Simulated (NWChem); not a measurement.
```
         SMILES         formula       geometry optimised at
-  ------------  --------------  --------------------------
A   C(/Cl)=C\Cl         C2H2Cl2               PBE0/def2-SVP
B  [SiH3][GeH3]          GeSiH6  B3LYP/6-31G* (spherical d)
C    N#Cc1cscn1         C4H2N2S         PBE-D3(BJ)/def2-SVP
D      Br[Si]Br  SiBr2, singlet         PBE-D3(BJ)/def2-SVP
```

Problem. Rank by lowest singlet excitation energy, lowest first, as NWChem gives it at B3LYP/6-31G*, TDA.

Solution. D (3.40 eV), C (5.27 eV), A (6.00 eV), B (7.81 eV)
